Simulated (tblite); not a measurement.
# IPEA1-xTB run of C3H7NSi (SMILES N[SiH2]C1=CC1)

Aim: the energy change on altering one bond length of C3H7NSi at IPEA1-xTB, from 2 runs. Input form: a Python script.

The calculation is run with tblite 0.8.0.

18 further runs of the same task are left out: 18 set aside as unsound or not needed.

**1. Starting point**

C3H7NSi: 12 atoms, total charge 0, spin state singlet. SMILES: `N[SiH2]C1=CC1`. The coordinates come from a GFN2-xTB relaxation. This is one conformer, not always the lowest.

Bond lengths: N1–Si2 1.724 Å, Si2–C3 1.866 Å, C3–C4 1.306 Å, C3–C5 1.520 Å, C4–C5 1.487 Å, N1–H6 1.007 Å, N1–H7 1.008 Å, Si2–H8 1.462 Å, Si2–H9 1.463 Å, C4–H10 1.062 Å, C5–H11 1.086 Å, C5–H12 1.086 Å. Some angles: N1–Si2–C3 114.6°, Si2–C3–C4 153.7°, Si2–C3–C5 143.4°, C4–C3–C5 63.0°, C3–C4–C5 65.6°, C3–C5–C4 51.5°, N1–Si2–H8 105.7°, N1–Si2–H9 105.3°, C3–Si2–H8 108.4°, C3–Si2–H9 108.0°.

**2. Energy and forces at IPEA1-xTB**

script.py reads:

```python
import json
import numpy as np
from tblite.interface import Calculator

symbols = ["N", "Si", "C", "C", "C", "H", "H", "H", "H", "H", "H", "H"]
numbers = np.array([7, 14, 6, 6, 6, 1, 1, 1, 1, 1, 1, 1])
positions = np.array([
    [-0.375130, -0.785530, 2.120720],
    [-0.789070, 0.473540, 1.017590],
    [0.151480, 0.434860, -0.594100],
    [0.946010, 0.942320, -1.498060],
    [0.465080, -0.431400, -1.803000],
    [-0.650680, -1.731020, 1.910430],
    [0.541450, -0.785490, 2.539390],
    [-0.472650, 1.723370, 1.707670],
    [-2.207940, 0.275270, 0.719320],
    [1.546140, 1.741230, -1.858900],
    [1.139090, -1.275940, -1.696470],
    [-0.293780, -0.581200, -2.564600],
]) / 0.5291772

calculator = Calculator("IPEA1-xTB", numbers, positions, charge=0, uhf=0)
calculator.set("verbosity", 0)
calculator.set("accuracy", 0.1)
calculator.add("spin-polarization", 1.0)
res = calculator.singlepoint()

print(f"total energy: {res.get('energy') * 27.211386:.8f} eV")
eps = np.atleast_2d(res.get("orbital-energies")) * 27.211386
occ = np.atleast_2d(res.get("orbital-occupations"))
filled = occ.sum(axis=0) if eps.shape[0] == 1 else occ[0]
homo = np.nonzero(filled > 0.5)[0].max()
print("  MO   occupation   energy/eV")
for i in range(max(0, homo - 4), min(eps.shape[1], homo + 5)):
    print(f"{i + 1:4d} {filled[i]:10.4f} {eps[0, i]:12.4f}")
mu = res.get("dipole") * 2.541746
print(f"dipole: {np.linalg.norm(mu):.4f} D, components " + " ".join(f"{c:.4f}" for c in mu))
q = res.get("charges")
g = res.get("gradient")
print("atom     charge      dE/dx        dE/dy        dE/dz   (Eh/bohr)")
for i, s in enumerate(symbols):
    print(f"{s:<2}{i + 1:<3} {q[i]:9.4f} {g[i, 0]:12.7f} {g[i, 1]:12.7f} {g[i, 2]:12.7f}")
print(f"gradient norm {np.linalg.norm(g):.6f} Eh/bohr")
out = {k: np.asarray(res.get(k)).tolist() for k in ("energy", "gradient", "charges", "dipole", "orbital-energies", "orbital-occupations")}
out.update(symbols=symbols, positions=(positions * 0.529177210903).tolist())
json.dump(out, open("results.json", "w"))
```

Run with:

```console
$ python script.py
```

The log of the run:

```text
total energy: -457.43759568 eV
  MO   occupation   energy/eV
  10     1.0000     -13.1278
  11     1.0000     -12.5223
  12     1.0000     -12.0939
  13     1.0000     -11.4491
  14     1.0000     -11.1551
  15     0.0000      -6.4497
  16     0.0000      -5.4716
  17     0.0000      -5.2771
  18     0.0000      -4.1040
dipole: 2.1964 D, components 1.7088 -1.3489 -0.2910
atom     charge      dE/dx        dE/dy        dE/dz   (Eh/bohr)
N 1     -0.3418    0.0018537   -0.0205760    0.0268871
Si2      0.1448    0.0072331   -0.0070976   -0.0005835
C 3     -0.0450    0.0258716   -0.0017913   -0.0410376
C 4     -0.0216   -0.0131051   -0.0019917    0.0198693
C 5     -0.0500   -0.0053961    0.0026018    0.0104787
H 6      0.1759    0.0029888    0.0140433   -0.0075174
H 7      0.1756   -0.0072909    0.0056906   -0.0126400
H 8     -0.0653    0.0047848    0.0133820    0.0078459
H 9     -0.0663   -0.0158698   -0.0033356   -0.0038651
H 10     0.0645   -0.0009688   -0.0010739    0.0007443
H 11     0.0136   -0.0001905    0.0003352   -0.0005418
H 12     0.0157    0.0000892   -0.0001868    0.0003601
gradient norm 0.073337 Eh/bohr
```

It took 0.29 s on 1 thread of Intel Xeon at 2.70GHz, shared host.

**3. The distorted shape, same level**

calc.py reads:

```python
import json
import numpy as np
from tblite.interface import Calculator

symbols = ["N", "Si", "C", "C", "C", "H", "H", "H", "H", "H", "H", "H"]
numbers = np.array([7, 14, 6, 6, 6, 1, 1, 1, 1, 1, 1, 1])
positions = np.array([  # bohr
    [-1.727875, -0.207643, 3.846526],
    [-2.510108, 2.171654, 1.761913],
    [-0.732726, 2.098560, -1.283740],
    [0.768718, 3.057520, -2.991977],
    [-0.140108, 0.461566, -3.568230],
    [-2.248589, -1.994360, 3.449136],
    [0.004210, -0.207568, 4.637698],
    [-1.912161, 4.533491, 3.065975],
    [-5.191384, 1.796978, 1.198264],
    [1.902799, 4.567241, -3.673866],
    [2.152568, -2.411177, -3.205864],
    [-1.574146, 0.178485, -5.007445],
])

calculator = Calculator("IPEA1-xTB", numbers, positions, charge=0, uhf=0)
calculator.set("accuracy", 0.1)
calculator.add("spin-polarization", 1.0)
wfn = calculator.singlepoint()

print(f"Total energy: {wfn.get('energy') * 627.5095:.8f} kcal/mol")
eps = np.atleast_2d(wfn.get("orbital-energies")) * 27.211386
occ = np.atleast_2d(wfn.get("orbital-occupations"))
filled = occ.sum(axis=0) if eps.shape[0] == 1 else occ[0]
homo = np.nonzero(filled > 0.5)[0].max()
print("  MO   occupation   energy/eV")
for i in range(max(0, homo - 4), min(eps.shape[1], homo + 5)):
    print(f"{i + 1:4d} {filled[i]:10.4f} {eps[0, i]:12.4f}")
mu = wfn.get("dipole") * 2.541746
print(f"Dipole moment: {np.linalg.norm(mu):.4f} D, components " + " ".join(f"{c:.4f}" for c in mu))
q = wfn.get("charges")
g = wfn.get("gradient")
print("atom     charge      dE/dx        dE/dy        dE/dz   (Eh/bohr)")
for i, s in enumerate(symbols):
    print(f"{s:<2}{i + 1:<3} {q[i]:9.4f} {g[i, 0]:12.7f} {g[i, 1]:12.7f} {g[i, 2]:12.7f}")
print(f"gradient norm {np.linalg.norm(g):.6f} Eh/bohr")
out = {k: np.asarray(wfn.get(k)).tolist() for k in ("energy", "gradient", "charges", "dipole", "orbital-energies", "orbital-occupations")}
out.update(symbols=symbols, positions=(positions * 0.529177210903).tolist())
json.dump(out, open("results.json", "w"))
```

Run with:

```console
$ python calc.py
```

The log of the run:

```text
------------------------------------------------------------
  cycle        total energy    energy error   density error
------------------------------------------------------------
      1     -16.46752918915  -1.6751029E+01   3.8302580E-01
      2     -16.61261500701  -1.4508582E-01   2.1384009E-01
      3     -16.55152531907   6.1089688E-02   1.2410637E-01
      4     -16.57839255948  -2.6867240E-02   6.9741598E-02
      5     -16.64719863244  -6.8806073E-02   7.7604752E-03
      6     -16.64765330111  -4.5466867E-04   2.5493482E-03
      7     -16.64774105553  -8.7754416E-05   1.2059117E-03
      8     -16.64775209708  -1.1041549E-05   5.2486177E-04
      9     -16.64775467396  -2.5768891E-06   1.1908579E-04
     10     -16.64775466190   1.2064842E-08   7.6713873E-05
     11     -16.64775470063  -3.8731081E-08   1.6888023E-05
     12     -16.64775470350  -2.8730867E-09   3.6494341E-06
     13     -16.64775470361  -1.0903278E-10   2.2942420E-07
------------------------------------------------------------

 total:                                   0.030 sec
Total energy: -10446.62423019 kcal/mol
  MO   occupation   energy/eV
  10     1.0000     -13.2120
  11     1.0000     -12.5769
  12     1.0000     -12.2928
  13     1.0000     -11.7094
  14     1.0000     -10.7585
  15     0.0000      -7.2330
  16     0.0000      -6.5598
  17     0.0000      -5.5379
  18     0.0000      -5.0144
Dipole moment: 0.8524 D, components 0.4370 0.6432 0.3492
atom     charge      dE/dx        dE/dy        dE/dz   (Eh/bohr)
N 1     -0.3355    0.0015760   -0.0220314    0.0284629
Si2      0.1622    0.0091831   -0.0058212   -0.0055975
C 3     -0.0242    0.0295641    0.0247887   -0.0360859
C 4     -0.0014   -0.0221491    0.0203491    0.0412765
C 5     -0.0259   -0.0372052    0.0045878   -0.0152724
H 6      0.1772    0.0027854    0.0143923   -0.0073321
H 7      0.1789   -0.0074216    0.0059433   -0.0126634
H 8     -0.0585    0.0045791    0.0131831    0.0078407
H 9     -0.0593   -0.0158918   -0.0033819   -0.0035690
H 10     0.0666   -0.0026323    0.0002924   -0.0003108
H 11    -0.1014    0.0544434   -0.0680929    0.0089819
H 12     0.0213   -0.0168311    0.0157908   -0.0057308
gradient norm 0.133385 Eh/bohr
```

Run time: 0.39 s. Hardware: 1 thread of Intel Xeon at 2.70GHz, shared host.

**4. What came out**

At IPEA1-xTB:

| quantity | value |
| --- | --- |
| first shape: total energy | -16.81052 Eh |
| first shape: dipole moment | 2.20 D |
| first shape: HOMO energy | -11.16 eV |
| first shape: LUMO energy | -6.45 eV |
| first shape: HOMO–LUMO gap | 4.71 eV |
| first shape: largest force on an atom | 2.496 eV/Å |
| distorted shape: total energy | -16.64775 Eh |
| distorted shape: dipole moment | 0.85 D |
| distorted shape: HOMO energy | -10.76 eV |
| distorted shape: LUMO energy | -7.23 eV |
| distorted shape: HOMO–LUMO gap | 3.53 eV |
| distorted shape: largest force on an atom | 4.507 eV/Å |
| energy change with the C5–H11 bond stretched from 1.086 to 1.954 Å | 4.429 eV |

What this shows: With the C5–H11 bond stretched from 1.086 to 1.954 Å the energy rises by 4.43 eV (102 kcal/mol). The first shape isn't relaxed at this level, so the change isn't measured from a minimum. The largest force (first shape) is 2.50 eV/Å: the shape isn't a stationary point for this species at this level. Mulliken charges (first shape) run from -0.34 on N1 to +0.18 on H6.
